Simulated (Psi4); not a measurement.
# CH2BCl2F (SMILES FB(Cl)CCl): levels of theory compared

We compute a comparison of 5 runs (HF/STO-3G, B3LYP/6-31G*, HSE06/6-31G*, TPSSh/6-31G*) of CH2BCl2F. 

The calculation is run with Psi4 1.11.

**1. The structure to begin with**

CH2BCl2F: 7 atoms, total charge 0, spin state singlet. As SMILES, `FB(Cl)CCl`. The C4–H7 distance was set to 1.414 Å, away from the relaxed value.

Bond lengths: F1–B2 1.315 Å, B2–Cl3 1.747 Å, B2–C4 1.569 Å, C4–Cl5 1.795 Å, C4–H6 1.089 Å. Angles: F1–B2–Cl3 118.1°, F1–B2–C4 120.1°, Cl3–B2–C4 121.8°, B2–C4–Cl5 103.6°, B2–C4–H6 113.2°, Cl5–C4–H6 107.3°. A long bond or contact: C4–H7 1.414 Å.

**2. The energy at HF/STO-3G (run 1)**

Input file job.inp:

```
memory 2200 MB

molecule geom {
  0 1
  F      3.33781947    -1.40094657     2.06231859
  B      1.26951423    -1.36069541     0.68546414
  Cl     0.12925349    -4.22703199    -0.49296907
  C     -0.07521488     1.21500130     0.09719239
  Cl     1.51480068     2.32559334    -2.68486241
  H      0.20276383     2.62889439     1.56758829
  H     -2.67018301     0.99512978    -0.49756489
  units bohr
  symmetry c1
  no_reorient
  no_com
}

set basis STO-3G
set puream true
set e_convergence 1e-09
set d_convergence 1e-08
set scf_type pk

e = energy('hf')
```

Launch:

```sh
psi4 -i job.inp -o job.out -n 1
```

job.out:

```text
[...]
  Running in c1 symmetry.
[...]
  Nuclear repulsion =  250.303041124229225
[...]
  Multiplicity = 1
[...]
  Nalpha       = 28
  Nbeta        = 28
[...]
    Number of basis functions: 35
[...]
   @RHF iter   1: -1070.07511958890564   -2.24033e+00   1.09644e-02 ADIIS/DIIS
[...]
   @RHF iter  11: -1070.19670121431591    9.09495e-13   2.16944e-09 DIIS
[...]
  @RHF Final Energy: -1070.19670121431591
   => Energetics <=
    Nuclear Repulsion Energy =            250.3030411242292246
    One-Electron Energy =               -1980.9387901072832392
    Two-Electron Energy =                 660.4390477687381917
    Total Energy =                      -1070.1967012143159081
[...]
 Multipole Moments:
 ------------------------------------------------------------------------------------
     Multipole            Electronic (a.u.)      Nuclear  (a.u.)        Total (a.u.)
 ------------------------------------------------------------------------------------
 L = 1.  Multiply by 2.5417464519 to convert [e a0] to [Debye]
 Dipole X            :        -61.7081413           61.4181588           -0.2899824
 Dipole Y            :         41.2060935          -40.8224213            0.3836723
 Dipole Z            :         31.2281191          -30.3817694            0.8463497
 Magnitude           :                                                    0.9734486
[...]
```

It took 1.6 s on 1 thread of Intel Xeon 6975P-C (Granite Rapids), shared host; peak memory 0.18 GiB.

**3. The energy at B3LYP/6-31G(d) (spherical functions) (run 2)**

Input file input.in:

```
memory 2200 MB

molecule geom {
  0 1
  F
  B 1 r2
  Cl 2 r3 1 a3
  C 2 r4 1 a4 3 d4
  Cl 4 r5 2 a5 1 d5
  H 4 r6 2 a6 1 d6
  H 4 r7 6 a7 2 d7

  r2 = 1.315006
  r3 = 1.74747
  a3 = 118.10323
  r4 = 1.568774
  a4 = 120.10324
  d4 = -178.83371
  r5 = 1.794636
  a5 = 103.5702
  d5 = 86.72214
  r6 = 1.089441
  a6 = 113.18603
  d6 = -29.16073
  r7 = 1.413601
  a7 = 110.28618
  d7 = 129.61869
  symmetry c1
  no_reorient
  no_com
}

set basis 6-31G*
set puream true
set e_convergence 1e-09
set d_convergence 1e-08
set scf_type pk
set dft_radial_points 99
set dft_spherical_points 590

energy_value, wavefunction = energy("b3lyp", return_wfn=True)
oeprop(wavefunction, "WIBERG_LOWDIN_INDICES", "MAYER_INDICES", "LOWDIN_CHARGES")
print_variables()
```

Launch:

```sh
psi4 -n 1 input.in input.out
```

input.out:

```text
[...]
  Running in c1 symmetry.
[...]
  Nuclear repulsion =  250.303035866106455
[...]
  Multiplicity = 1
[...]
  Nalpha       = 28
  Nbeta        = 28
[...]
    Number of basis functions: 82
[...]
   @RKS iter   1: -1084.32764908068111   -2.52784e-01   6.17283e-03 DIIS/ADIIS
[...]
   @RKS iter  12: -1084.45488108849963   -4.54747e-13   2.02257e-09 DIIS
[...]
  @RKS Final Energy: -1084.45488108849963
   => Energetics <=
    Nuclear Repulsion Energy =            250.3030358661064554
    One-Electron Energy =               -1994.1754086580231160
    Two-Electron Energy =                 721.6767275567190154
    DFT Exchange-Correlation Energy =     -62.2592358533020587
    Empirical Dispersion Energy =           0.0000000000000000
    VV10 Nonlocal Energy =                  0.0000000000000000
    Total Energy =                      -1084.4548810884996328
[...]
 Multipole Moments:
 ------------------------------------------------------------------------------------
     Multipole            Electronic (a.u.)      Nuclear  (a.u.)        Total (a.u.)
 ------------------------------------------------------------------------------------
 L = 1.  Multiply by 2.5417464519 to convert [e a0] to [Debye]
 Dipole X            :         -0.9124118            1.4962833            0.5838715
 Dipole Y            :         -3.1504430            3.4942653            0.3438223
 Dipole Z            :         -2.5564555            2.6253941            0.0689386
 Magnitude           :                                                    0.6810817
[...]
```

Run time: 11 s. Hardware: 1 thread of Intel Xeon 6975P-C (Granite Rapids), shared host; peak memory 1 GiB.

Runs 3 to 4 aren't shown in full; the table further down has their settings and results.

**4. A single-point energy at B3LYP/6-31G(d) (Cartesian functions) (run 5)**

Input file input.dat:

```
memory 2200 MB

molecule {
  F      1.766298    -0.741349     1.091332
  B      0.671798    -0.720049     0.362732
  Cl     0.068398    -2.236849    -0.260868
  C     -0.039802     0.642951     0.051432
  Cl     0.801598     1.230651    -1.420768
  H      0.107298     1.391151     0.829532
  H     -1.413000     0.526600    -0.263300
  symmetry c1
}

set {
  basis                6-31G*
  puream               false
  e_convergence        1e-09
  d_convergence        1e-08
  scf_type             pk
  dft_radial_points    99
  dft_spherical_points 590
}

e_tot, wfn = energy('b3lyp', return_wfn=True)
oeprop(wfn, 'QUADRUPOLE', 'MULLIKEN_CHARGES', 'MAYER_INDICES')
print_variables()
```

Launch:

```sh
psi4 input.dat output.dat -n 1
```

output.dat:

```text
[...]
  Running in c1 symmetry.
[...]
  Nuclear repulsion =  250.303040810500875
[...]
  Multiplicity = 1
[...]
  Nalpha       = 28
  Nbeta        = 28
[...]
    Number of basis functions: 87
[...]
   @RKS iter   1: -1084.33551938438859   -2.57129e-01   5.93670e-03 DIIS/ADIIS
[...]
   @RKS iter  12: -1084.46364773647429    0.00000e+00   2.01892e-09 DIIS
[...]
  @RKS Final Energy: -1084.46364773647429
   => Energetics <=
    Nuclear Repulsion Energy =            250.3030408105008746
    One-Electron Energy =               -1994.0308783754819615
    Two-Electron Energy =                 721.4779153023750951
    DFT Exchange-Correlation Energy =     -62.2137254738681378
    Empirical Dispersion Energy =           0.0000000000000000
    VV10 Nonlocal Energy =                  0.0000000000000000
    Total Energy =                      -1084.4636477364742859
[...]
 Multipole Moments:
 ------------------------------------------------------------------------------------
     Multipole            Electronic (a.u.)      Nuclear  (a.u.)        Total (a.u.)
 ------------------------------------------------------------------------------------
 L = 1.  Multiply by 2.5417464519 to convert [e a0] to [Debye]
 Dipole X            :          2.7966433           -3.1960254           -0.3993821
 Dipole Y            :         -3.0615240            3.3318541            0.2703301
 Dipole Z            :          0.3195371            0.1600446            0.4795817
 Magnitude           :                                                    0.6801346
 L = 2.  Multiply by 1.3450342976 to convert [e a0^2] to [Debye ang]
 Quadrupole XX       :       -118.4945019           87.6470477          -30.8474542
 Quadrupole XY       :        -42.4546814           41.7871083           -0.6675731
[...]
```

Wall time 11 s (1 thread of Intel Xeon 6975P-C (Granite Rapids), shared host); peak memory 1.1 GiB.

**5. Overview of the runs**

```tsv
run	level	integration grid	Cartesian functions	energy (Eh)	dipole moment (D)	HOMO energy (eV)	LUMO energy (eV)	wall time
1	HF/STO-3G	–	no	-1070.196701	2.47	-10.27	5.78	1.6 s
2	B3LYP/6-31G* (spherical functions)	99 radial × 590 angular	no	-1084.454881	1.73	-8.29	-1.33	11 s
3	HSE06/6-31G* (spherical functions)	99 radial × 590 angular	no	-1083.998225	1.78	-8.18	-1.55	27 s
4	TPSSh/6-31G* (spherical functions)	99 radial × 590 angular	no	-1084.458563	1.74	-7.85	-1.64	27 s
5	B3LYP/6-31G* (Cartesian functions)	99 radial × 590 angular	yes	-1084.463648	1.73	-8.29	-1.33	11 s
```

**6. What came out**

```
            quantity           value
 run 5: total energy  -1084.46365 Eh
run 5: dipole moment          1.73 D
  run 5: HOMO energy        -8.29 eV
  run 5: LUMO energy        -1.33 eV
run 5: HOMO–LUMO gap         6.96 eV
```

The dipole moment (its size) runs from 1.73 D (B3LYP/6-31G*) to 2.47 D (HF/STO-3G). The two ends differ in method and basis. The HOMO–LUMO gap runs from 6.21 eV (TPSSh/6-31G*) to 16.04 eV (HF/STO-3G). Totals of different functionals can't be ranked against each other. In run 1 the basis is minimal, so the values are rough. All runs together took 77 s, the longest 27 s.
